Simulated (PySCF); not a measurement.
# C5H12Se: a tour of settings

Which settings matter for C5H12Se (`CCC(C)(C)[SeH]`)?

Programs: PySCF 2.14.0, with density-fitted response routines of our own. Each step states its level of theory. These are calculated values for one molecule in the gas phase, unless marked as measured. Atoms count from 0, in the outputs and in this text.

## 1. The molecule as given

18 atoms, charge 0, multiplicity 1; geometry from: GFN2-xTB.

Bonds of the start (Å): C0–C1 1.52, C1–C2 1.53, C2–C3 1.52, C2–C4 1.52, C2–Se5 2.03, C0–H6 1.09, C0–H7 1.09, C0–H8 1.09, C1–H9 1.09, C1–H10 1.09, C3–H11 1.09, C3–H12 1.09, C3–H13 1.09, C4–H14 1.09, C4–H15 1.09, C4–H16 1.09, Se5–H17 1.45.

## 2. Spin-spin couplings: WP04/pcSseg-1+pcJ-1

What the job is given:

```
{"job": {"kind": "j", "xc": "WP04", "basis": "pcJ-1", "scf": {"conv": 0.01, "level_shift": 2.0, "max_cycle": 59}}, "charge": 0, "multiplicity": 1}
C      1.973991     0.285562     0.609573
C      0.955728    -0.395562    -0.294851
C     -0.487262     0.083407    -0.128769
C     -1.407042    -0.705799    -1.051399
C     -0.976093     0.005380     1.309343
Se    -0.616182     2.040300    -0.658391
H      2.979387    -0.020353     0.329879
H      1.907124     1.367653     0.510096
H      1.814662     0.021084     1.651465
H      1.249728    -0.247002    -1.338544
H      0.969148    -1.472926    -0.104257
H     -1.421115    -1.752835    -0.750774
H     -1.063860    -0.650527    -2.083746
H     -2.424234    -0.322126    -1.004304
H     -2.025530     0.292985     1.365947
H     -0.405438     0.669696     1.956055
H     -0.877609    -1.013116     1.682083
H     -0.154160     1.820497    -2.011063
```

With the program's defaults for keys left out, this is: WP04/pcJ-1 Se:pcSseg-1 indirect spin-spin coupling, non-relativistic, gas phase.

Run with:

```sh
> OMP_NUM_THREADS=1 python probes_run.py task.json out
```

The driver reads the jobs from task.json and runs them one after another.

Standard output:

```text
final grid: 133584 points
cycle   1  E = -2616.3632835949  dE = -5.881e-01  |g| = 9.910e-01  |ddm| = 3.173e+00
cycle   2  E = -2616.5721132399  dE = -2.088e-01  |g| = 4.274e-01  |ddm| = 4.369e-01
cycle   3  E = -2616.6143786446  dE = -4.227e-02  |g| = 2.846e-01  |ddm| = 2.043e-01
cycle   4  E = -2616.6343405842  dE = -1.996e-02  |g| = 1.996e-01  |ddm| = 1.566e-01
cycle   5  E = -2616.6445424084  dE = -1.020e-02  |g| = 1.454e-01  |ddm| = 1.213e-01
cycle   6  E = -2616.6500537553  dE = -5.511e-03  |g| = 1.126e-01  |ddm| = 9.669e-02
cycle   7  E = -2616.6533644265  dE = -3.311e-03  |g| = 8.988e-02  |ddm| = 7.745e-02
level shift removed, Fock matrix diagonalised once more
converged SCF energy = -2616.6533644265

Indirect spin-spin couplings (Hz)
  i      j    bonds     total        FC       PSO       DSO        SD
  0 C    1 C    1     37.776    38.001    -0.451     0.226         -
  0 C    2 C    2     -1.392    -1.299    -0.167     0.074         -
  0 C    3 C    3      2.543     2.559     0.041    -0.056         -
  0 C    4 C    3      1.579     1.597    -0.056     0.039         -
  0 C    6 H    1    142.620   140.717     1.241     0.663         -
  0 C    7 H    1    147.861   146.123     0.943     0.795         -
  0 C    8 H    1    142.828   140.914     1.187     0.727         -
  0 C    9 H    2     -4.556    -4.649     0.147    -0.054         -
  0 C   10 H    2     -3.828    -3.875     0.145    -0.097         -
  0 C   13 H    4      2.056     2.095     0.295    -0.333         -
  0 C   14 H    4      0.542     0.530     0.293    -0.280         -
  0 C   15 H    4      0.342     0.208    -0.230     0.365         -
  0 C   17 H    4     -0.341    -0.294     0.021    -0.069         -
  1 C    2 C    1     34.428    35.214    -1.136     0.350         -
  1 C    3 C    2      1.681     1.859    -0.234     0.056         -
  1 C    4 C    2     -0.157    -0.040    -0.168     0.050         -
  1 C    6 H    2     -3.213    -3.291     0.155    -0.076         -
  1 C    7 H    2     -5.569    -5.745     0.148     0.028         -
  1 C    8 H    2     -4.849    -4.916     0.118    -0.052         -
  1 C    9 H    1    148.436   146.676     0.681     1.079         -
  1 C   10 H    1    140.620   138.796     0.802     1.021         -
  1 C   11 H    3      1.661     1.605    -0.075     0.130         -
  1 C   12 H    3      2.675     2.601    -0.137     0.211         -
  1 C   13 H    3      9.176     9.166     0.366    -0.357         -
  1 C   14 H    3      8.490     8.475     0.374    -0.360         -
  1 C   15 H    3      1.093     1.034    -0.056     0.115         -
  1 C   16 H    3      2.685     2.611    -0.087     0.161         -
  1 C   17 H    3      1.453     1.321    -0.124     0.256         -
  2 C    3 C    1     35.443    36.135    -1.012     0.320         -
  2 C    4 C    1     36.220    36.914    -1.020     0.326         -
  2 C    6 H    3     11.331    11.277     0.308    -0.253         -
  2 C    7 H    3      4.242     4.105    -0.159     0.297         -
  2 C    8 H    3      1.090     1.022    -0.108     0.176         -
  2 C    9 H    2     -5.921    -6.017    -0.201     0.298         -
  2 C   10 H    2     -2.409    -2.670     0.005     0.255         -
  2 C   11 H    2     -3.245    -3.517     0.102     0.170         -
  2 C   12 H    2     -5.238    -5.365    -0.074     0.201         -
  2 C   13 H    2     -5.487    -5.629    -0.061     0.203         -
  2 C   14 H    2     -5.406    -5.541    -0.081     0.216         -
  2 C   15 H    2     -5.718    -5.866    -0.081     0.228         -
  2 C   16 H    2     -2.855    -3.107     0.074     0.178         -
  2 C   17 H    2     -1.458    -1.641     0.157     0.026         -
  3 C    4 C    2      0.136     0.304    -0.210     0.042         -
  3 C    7 H    4     -0.450    -0.414     0.225    -0.262         -
  3 C    8 H    4     -0.336    -0.339     0.223    -0.220         -
  3 C    9 H    3      2.151     2.083    -0.111     0.179         -
  3 C   10 H    3      2.456     2.388    -0.111     0.179         -
  3 C   11 H    1    137.859   135.976     1.081     0.802         -
  3 C   12 H    1    148.132   146.327     0.950     0.854         -
  3 C   13 H    1    151.159   149.456     0.852     0.852         -
  3 C   14 H    3      2.900     2.833    -0.108     0.175         -
  3 C   15 H    3     10.174    10.165     0.397    -0.388         -
  3 C   16 H    3      1.941     1.895    -0.020     0.066         -
  3 C   17 H    3      1.393     1.289    -0.122     0.226         -
  4 C    6 H    4      0.242     0.225     0.285    -0.267         -
  4 C    8 H    4      0.304     0.198    -0.229     0.335         -
  4 C    9 H    3      7.202     7.190     0.393    -0.382         -
  4 C   10 H    3      1.826     1.745    -0.006     0.087         -
  4 C   11 H    3      2.712     2.652    -0.051     0.111         -
  4 C   12 H    3      9.600     9.594     0.400    -0.394         -
  4 C   13 H    3      2.054     1.981    -0.060     0.132         -
  4 C   14 H    1    147.106   145.287     0.952     0.867         -
  4 C   15 H    1    147.358   145.540     0.921     0.897         -
  4 C   16 H    1    143.663   141.784     1.053     0.826         -
  4 C   17 H    3      6.861     7.329     0.271    -0.739         -
  6 H    7 H    2    -17.478   -17.864     2.711    -2.324         -
  6 H    8 H    2    -16.575   -16.828     2.800    -2.547         -
  6 H    9 H    3      5.919     5.765    -0.005     0.159         -
  6 H   10 H    3      2.433     2.408     0.452    -0.427         -
  6 H   13 H    5      0.353     0.456     1.261    -1.363         -
  6 H   14 H    5     -0.210    -0.157     1.471    -1.524         -
  6 H   17 H    5      0.167     0.084     0.436    -0.353         -
  7 H    8 H    2    -15.703   -16.150     2.606    -2.159         -
  7 H    9 H    3      3.040     2.737     0.386    -0.083         -
  7 H   10 H    3     15.338    15.174     2.667    -2.503         -
  7 H   13 H    5     -0.482    -0.157     1.004    -1.329         -
  7 H   15 H    5      0.371    -0.011    -1.194     1.576         -
  8 H    9 H    3     15.909    15.774     2.660    -2.525         -
  8 H   10 H    3      5.768     5.693     0.059     0.016         -
  8 H   13 H    5     -0.220    -0.144     1.053    -1.129         -
  8 H   15 H    5      0.232    -0.214    -2.301     2.746         -
  8 H   17 H    5     -0.541    -0.021     1.005    -1.525         -
  9 H   10 H    2    -17.074   -17.532     2.069    -1.611         -
  9 H   14 H    4      1.861     1.934     1.736    -1.810         -
  9 H   15 H    4     -0.521    -0.535     1.467    -1.452         -
  9 H   16 H    4     -0.228    -0.303     1.491    -1.417         -
  9 H   17 H    4      1.118    -0.313    -1.755     3.186         -
 10 H   11 H    4     -0.197    -0.420    -1.587     1.810         -
 10 H   14 H    4     -0.444    -0.520     1.377    -1.301         -
 10 H   16 H    4     -0.341    -0.545    -1.366     1.570         -
 11 H   12 H    2    -16.056   -16.470     2.575    -2.162         -
 11 H   13 H    2    -16.396   -16.813     2.590    -2.172         -
 11 H   15 H    4     -0.195    -0.276     1.526    -1.446         -
 11 H   16 H    4     -0.332    -0.520    -1.259     1.447         -
 12 H   13 H    2    -16.477   -17.045     2.569    -2.001         -
 12 H   14 H    4      0.158     0.092     1.467    -1.401         -
 12 H   15 H    4      3.515     3.596     1.783    -1.864         -
 12 H   16 H    4     -0.349    -0.411     1.473    -1.410         -
 12 H   17 H    4      1.117    -0.229    -1.543     2.889         -
 13 H   17 H    4     -0.231    -0.185     0.108    -0.154         -
 14 H   15 H    2    -16.589   -17.187     2.477    -1.879         -
 14 H   16 H    2    -16.759   -17.175     2.556    -2.140         -
 14 H   17 H    4     -1.541     0.283     1.139    -2.963         -
 15 H   16 H    2    -16.491   -16.934     2.514    -2.071         -
 15 H   17 H    4     -1.371     0.637     1.183    -3.190         -
 16 H   17 H    4      3.810     4.630     1.384    -2.205         -
```

Wall time 1.7 min (1 thread of Arm Neoverse V1, shared host); peak memory 1.2 GiB.

The run ended normally, but its values are not to be used for the molecule: the SCF threshold of 0.01 Eh is far too loose.

## 3. TDDFT and polarisability: PBE0/SBKJC-VDZ

The job, as its differences from that of step 2:

```diff
@@ -1,4 +1,4 @@
-{"job": {"kind": "j", "xc": "WP04", "basis": "pcJ-1", "scf": {"conv": 0.01, "level_shift": 2.0, "max_cycle": 59}}, "charge": 0, "multiplicity": 1}
+{"job": {"kind": "uv", "xc": "PBE0", "basis": "SBKJC-VDZ", "nstates": 25, "ntriplets": 5, "tda": true, "scf": {"max_cycle": 74}}, "charge": 0, "multiplicity": 1}
 C      1.973991     0.285562     0.609573
-C      0.955728    -0.395562    -0.294851
+C      1.159381    -0.259337    -0.113966
 C     -0.487262     0.083407    -0.128769
```

With the program's defaults for keys left out, this is: TDA PBE0/SBKJC-VDZ, vertical, gas phase, core orbitals frozen in the response.

Standard output:

```text
final grid: 133584 points
cycle   1  E = -44.3575331557  dE = -2.722e+00  |g| = 8.608e-01  |ddm| = 5.200e+00
cycle   2  E = -44.1706451047  dE =  1.869e-01  |g| = 1.189e+00  |ddm| = 4.037e+00
cycle   3  E = -44.5933839763  dE = -4.227e-01  |g| = 1.170e-01  |ddm| = 2.938e+00
cycle   4  E = -44.5973228289  dE = -3.939e-03  |g| = 5.420e-02  |ddm| = 3.817e-01
cycle   5  E = -44.5981411620  dE = -8.183e-04  |g| = 1.399e-02  |ddm| = 1.179e-01
cycle   6  E = -44.5982047825  dE = -6.362e-05  |g| = 2.355e-03  |ddm| = 3.604e-02
cycle   7  E = -44.5982066503  dE = -1.868e-06  |g| = 3.448e-04  |ddm| = 8.051e-03
cycle   8  E = -44.5982066881  dE = -3.777e-08  |g| = 1.201e-04  |ddm| = 1.272e-03
cycle   9  E = -44.5982066935  dE = -5.386e-09  |g| = 1.665e-05  |ddm| = 4.235e-04
cycle  10  E = -44.5982066936  dE = -1.066e-10  |g| = 3.213e-06  |ddm| = 7.012e-05
converged SCF energy = -44.5982066936

Static polarisability (au): isotropic 74.383, principal 66.401 70.947 85.802

Singlet excitations
state   eV       nm        f      main configurations
  1   5.1489    240.8   0.00015   H->L 0.99
  2   7.0456    176.0   0.14611   H-1->L 0.64, H-2->L 0.23
  3   7.1847    172.6   0.02354   H->L+1 0.92
  4   7.3326    169.1   0.12056   H-2->L 0.72, H-1->L 0.24
  5   8.3948    147.7   0.01523   H->L+2 0.90
  6   8.4110    147.4   0.01720   H-1->L+1 0.55, H-3->L 0.34
  7   8.6475    143.4   0.15363   H-3->L 0.42, H-1->L+1 0.32, H-4->L 0.10
  8   8.7562    141.6   0.04565   H->L+3 0.91
  9   8.9440    138.6   0.05982   H-4->L 0.82
 10   9.0543    136.9   0.09066   H->L+4 0.83, H-2->L+1 0.09
 11   9.1503    135.5   0.07208   H-2->L+1 0.84, H->L+4 0.10
 12   9.2937    133.4   0.04018   H-5->L 0.80
 13   9.4632    131.0   0.00529   H->L+6 0.80, H->L+7 0.12
 14   9.5041    130.5   0.04309   H->L+5 0.89
 15   9.5681    129.6   0.03425   H-1->L+2 0.42, H-1->L+3 0.32, H-2->L+2 0.10
 16   9.7421    127.3   0.05027   H->L+7 0.74, H->L+6 0.13
 17   9.8027    126.5   0.04791   H-2->L+2 0.31, H-1->L+2 0.28, H-2->L+3 0.14
 18  10.0405    123.5   0.05097   H-1->L+3 0.41, H-2->L+2 0.38
 19  10.1150    122.6   0.06947   H-3->L+1 0.89
 20  10.1820    121.8   0.00871   H-6->L 0.93
 21  10.2277    121.2   0.08355   H-1->L+4 0.51, H->L+8 0.21
 22  10.2971    120.4   0.08657   H->L+8 0.64, H-1->L+4 0.18
 23  10.4087    119.1   0.05409   H-7->L 0.86
 24  10.6097    116.9   0.02974   H-1->L+5 0.87
 25  10.6783    116.1   0.05719   H-2->L+4 0.67, H-1->L+6 0.15

Triplet excitations (Tamm-Dancoff, eV): 4.5917 5.6973 6.2842 6.8862 7.7489
```

Wall time 12 s (1 thread of Arm Neoverse V1, shared host); peak memory 0.54 GiB.


[end of part 1 of 3]
